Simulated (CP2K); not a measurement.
**CH7BClN (SMILES C[NH2+][BH2-]Cl) at GFN1-xTB**

What is the energy change on altering one bond length of CH7BClN at GFN1-xTB? 

The results are computed with CP2K 2026.2.

2 further runs of the same task are left out: 2 set aside as unsound or not needed.

**1. The structure to begin with**

CH7BClN has 11 atoms, charge 0, and is taken as a singlet. SMILES: `C[NH2+][BH2-]Cl`. The shape is that of a GFN2-xTB optimisation. This is one conformer, not always the lowest.

Bond lengths: C1–N2 1.462 Å, N2–B3 1.629 Å, B3–Cl4 1.846 Å, C1–H5 1.088 Å, C1–H6 1.091 Å, C1–H7 1.088 Å, N2–H8 1.019 Å, N2–H9 1.019 Å, B3–H10 1.184 Å, B3–H11 1.184 Å. Some angles: C1–N2–B3 115.9°, N2–B3–Cl4 101.0°, C1–N2–H8 111.1°, C1–N2–H9 111.1°, B3–N2–H8 105.7°, B3–N2–H9 105.6°, N2–C1–H5 109.0°, N2–C1–H6 111.7°, N2–C1–H7 109.1°, N2–B3–H10 108.3°.

**2. Energy and forces at GFN1-xTB**

The input, calc.inp:

```
&GLOBAL
  PROJECT calc
  RUN_TYPE ENERGY_FORCE
  PRINT_LEVEL MEDIUM
&END GLOBAL

&FORCE_EVAL
  METHOD QS
  &DFT
    &QS
      METHOD XTB
      EPS_DEFAULT 1.0E-10
      &XTB
        GFN_TYPE 1
        CHECK_ATOMIC_CHARGES F
      &END XTB
    &END QS
    &POISSON
      PERIODIC NONE
      POISSON_SOLVER ANALYTIC
    &END POISSON
    &SCF
      SCF_GUESS ATOMIC
      EPS_SCF 1.0E-07
      MAX_SCF 50
      &OT
        MINIMIZER DIIS
        PRECONDITIONER FULL_SINGLE_INVERSE
      &END OT
      &OUTER_SCF
        EPS_SCF 1.0E-07
        MAX_SCF 10
      &END OUTER_SCF
    &END SCF
    &PRINT
      &MOMENTS
        PERIODIC F
        REFERENCE COM
        MAX_MOMENT 1
      &END MOMENTS
      &MO_CUBES
        NLUMO 5
        NHOMO -1
        WRITE_CUBE F
      &END MO_CUBES
      &HIRSHFELD OFF
      &END HIRSHFELD
    &END PRINT
  &END DFT
  &SUBSYS
    &CELL
      ABC 19 20.7 18.7
      PERIODIC NONE
    &END CELL
    &COORD
      UNIT bohr
      C     -0.2226853     2.5406045     0.3426073
      N     -0.7989573     0.0268530    -0.6477225
      B      1.0045784    -2.2582416     0.3551740
      Cl    -0.3713123    -4.9831322    -1.3325215
      H     -0.3604086     2.5014683     2.3932625
      H     -1.5097778     3.9681603    -0.4014912
      H      1.7082368     3.0342576    -0.1612881
      H     -0.6648623    -0.0096943    -2.5680433
      H     -2.5969939    -0.4984531    -0.2033912
      H      3.0933872    -1.8615314    -0.3418893
      H      0.7188140    -2.4603100     2.5653032
    &END COORD
    &TOPOLOGY
      &CENTER_COORDINATES
      &END CENTER_COORDINATES
    &END TOPOLOGY
  &END SUBSYS
  &PRINT
    &FORCES ON
    &END FORCES
  &END PRINT
&END FORCE_EVAL
```

Run with:

```sh
$ OMP_NUM_THREADS=1 cp2k.psmp -i calc.inp > calc.out 2>&1
```

The log of the run:

```text
CP2K| version string:                                       CP2K version 2026.2
[...]
 GLOBAL| Method name                                                        CP2K
[...]
 GLOBAL| Run type                                                   ENERGY_FORCE
[...]
                             - Atoms:                                         11
[...]
                             - Spherical basis functions:                     35
[...]
 Number of electrons:                                                         26
[...]
     1 OT DIIS     0.80E-01    0.0     0.02027371       -14.7614595643 -1.48E+01
[...]
    13 OT DIIS     0.80E-01    0.0     0.00000004       -14.7732940624 -9.72E-13
  *** SCF run converged in    13 steps ***
[...]
 TB_DIPOLE| Moment [Debye]         -1.52653830       5.96489869      -0.01567064
 TB_DIPOLE| Derivative [a.u.]       0.00000000       0.00000000       0.00000000
[...]
 ENERGY| Total FORCE_EVAL ( QS ) energy [hartree]            -14.773294062373648
 FORCES| Atomic forces [hartree/bohr]
 FORCES|   Atom     x               y               z               |f|
 FORCES|      1  2.01497758E-03  3.30170087E-03  2.32742637E-03   4.51423048E-03
 FORCES|      2 -5.19977972E-03 -3.23196502E-03 -4.96673494E-03   7.88363894E-03
 FORCES|      3  3.04843100E-03 -1.46846186E-05  2.41646293E-03   3.89004374E-03
 FORCES|      4 -5.13206471E-03 -7.27715968E-03 -5.64711721E-03   1.05444333E-02
 FORCES|      5 -1.21246808E-03 -1.11478232E-03  1.32930418E-03   2.11656989E-03
 FORCES|      6 -1.11978869E-03 -1.84194864E-03 -1.32527379E-03   2.53042529E-03
 FORCES|      7  1.17033996E-03 -5.18909516E-04 -1.65400958E-03   2.09158084E-03
 FORCES|      8 -2.06464215E-04  1.80124575E-03  3.77574172E-03   4.18847696E-03
 FORCES|      9  3.13367815E-03  2.66588198E-03 -3.74696384E-04   4.13125440E-03
 FORCES|     10  4.30860694E-03  3.77191562E-03 -1.01148047E-03   5.81502657E-03
 FORCES|     11 -8.05468216E-04  2.45870557E-03  5.13037719E-03   5.74584913E-03
 FORCES| Sum    -9.00213064E-16  1.50053581E-16 -5.55111512E-17
 FORCES| Total atomic force                                       9.14320034E-16
[...]
```

Run time: 0.68 s. Hardware: 1 thread of Arm Neoverse N1, shared host; peak memory 0.15 GiB.

**3. The distorted shape**

The input, qs.inp:

```
&global
    project qs
    run_type ENERGY_FORCE
    print_level MEDIUM
&end global

&force_eval
    method QS
    &dft
        &qs
            method XTB
            eps_default 1.0E-10
            &xtb
                gfn_type 1
                check_atomic_charges F
            &end xtb
        &end qs
        &poisson
            periodic NONE
            poisson_solver ANALYTIC
        &end poisson
        &scf
            scf_guess ATOMIC
            eps_scf 1.0E-07
            max_scf 50
            &ot
                minimizer DIIS
                preconditioner FULL_SINGLE_INVERSE
            &end ot
            &outer_scf
                eps_scf 1.0E-07
                max_scf 10
            &end outer_scf
        &end scf
        &print
            &moments
                periodic F
                reference COM
                max_moment 1
            &end moments
            &mo_cubes
                nlumo 5
                nhomo -1
                write_cube F
            &end mo_cubes
            &hirshfeld OFF
            &end hirshfeld
        &end print
    &end dft
    &subsys
        # box in angstrom
        &cell
            abc 18.9 20.6 18.7
            periodic NONE
        &end cell
        &coord
            UNIT bohr
            C     -0.0423318     2.3120950     0.4428970
            N     -0.6186037    -0.2016565    -0.5474329
            B      1.0045784    -2.2582416     0.3551740
            Cl    -0.3713123    -4.9831322    -1.3325215
            H     -0.1800550     2.2729588     2.4935522
            H     -1.3294242     3.7396508    -0.3012016
            H      1.8885904     2.8057482    -0.0609985
            H     -0.4845088    -0.2382038    -2.4677537
            H     -2.4166403    -0.7269625    -0.1031016
            H      3.0933872    -1.8615314    -0.3418893
            H      0.7188140    -2.4603100     2.5653032
        &end coord
        &topology
            &center_coordinates
            &end center_coordinates
        &end topology
    &end subsys
    # extra output
    &print
        &forces ON
        &end forces
    &end print
&end force_eval
```

Run with:

```sh
$ OMP_NUM_THREADS=1 cp2k.psmp -i qs.inp -o qs.out
```

The log of the run:

```text
CP2K| version string:                                       CP2K version 2026.2
[...]
 GLOBAL| Method name                                                        CP2K
[...]
 GLOBAL| Run type                                                   ENERGY_FORCE
[...]
                             - Atoms:                                         11
[...]
                             - Spherical basis functions:                     35
[...]
 Number of electrons:                                                         26
[...]
     1 OT DIIS     0.80E-01    0.0     0.01994297       -14.7514775828 -1.48E+01
[...]
    13 OT DIIS     0.80E-01    0.0     0.00000006       -14.7632340313 -1.01E-12
  *** SCF run converged in    13 steps ***
[...]
 TB_DIPOLE| Moment [Debye]         -1.45936481       6.01253167       0.04913402
 TB_DIPOLE| Derivative [a.u.]       0.00000000       0.00000000       0.00000000
[...]
 ENERGY| Total FORCE_EVAL ( QS ) energy [hartree]            -14.763234031343343
 FORCES| Atomic forces [hartree/bohr]
 FORCES|   Atom     x               y               z               |f|
 FORCES|      1  7.50600191E-04  7.10273445E-03  2.07680388E-03   7.43810135E-03
 FORCES|      2 -4.19460408E-02  4.09122259E-02 -2.58735506E-02   6.40524877E-02
 FORCES|      3  3.80976168E-02 -3.50900005E-02  2.38161163E-02   5.70082795E-02
 FORCES|      4 -5.96484810E-03 -1.60115234E-02 -8.13272289E-03   1.89232523E-02
 FORCES|      5 -1.19479212E-03 -1.48636331E-03  1.15033238E-03   2.22712116E-03
 FORCES|      6 -8.61783733E-04 -2.01562677E-03 -1.15337987E-03   2.47703605E-03
 FORCES|      7  1.07908469E-03 -9.14327159E-04 -1.69456393E-03   2.20725278E-03
 FORCES|      8 -2.86820262E-03  4.67410311E-03  2.63262735E-03   6.08313677E-03
 FORCES|      9  8.83898226E-04  5.65145964E-03 -2.03533139E-03   6.07147807E-03
 FORCES|     10  9.47607941E-03 -5.26675822E-04  4.29222853E-04   9.50040529E-03
 FORCES|     11  2.54838806E-03 -2.29600609E-03  8.78444589E-03   9.43039847E-03
 FORCES| Sum    -2.53269627E-16  6.85215773E-17 -1.90819582E-17
 FORCES| Total atomic force                                       2.63068113E-16
[...]
```

Wall time 0.69 s (1 thread of Arm Neoverse N1, shared host); peak memory 0.15 GiB.

**4. Summary of results**

At GFN1-xTB:

```
                                                         quantity         value
                                        first shape: total energy  -14.77329 Eh
           first shape: dipole moment (from atomic charges alone)        6.16 D
                                         first shape: HOMO energy     -11.18 eV
                                   first shape: dispersion energy  -8.91 kJ/mol
                            first shape: largest force on an atom    0.542 eV/Å
                                    distorted shape: total energy  -14.76323 Eh
       distorted shape: dipole moment (from atomic charges alone)        6.19 D
                                     distorted shape: HOMO energy     -11.17 eV
                               distorted shape: dispersion energy  -9.02 kJ/mol
                        distorted shape: largest force on an atom    3.294 eV/Å
energy change with the N2–B3 bond shortened from 1.629 to 1.466 Å      0.274 eV
```

In words: With the N2–B3 bond shortened from 1.629 to 1.466 Å the energy rises by 0.27 eV (6.3 kcal/mol). The first shape isn't relaxed at this level, so the change isn't measured from a minimum. The largest force (first shape) is 0.54 eV/Å: the shape isn't a stationary point for this species at this level. The dipole (first shape) comes from point charges on the atoms alone, without atomic dipoles, so it is partial. The dipole (distorted shape) comes from point charges on the atoms alone, without atomic dipoles, so it is partial.
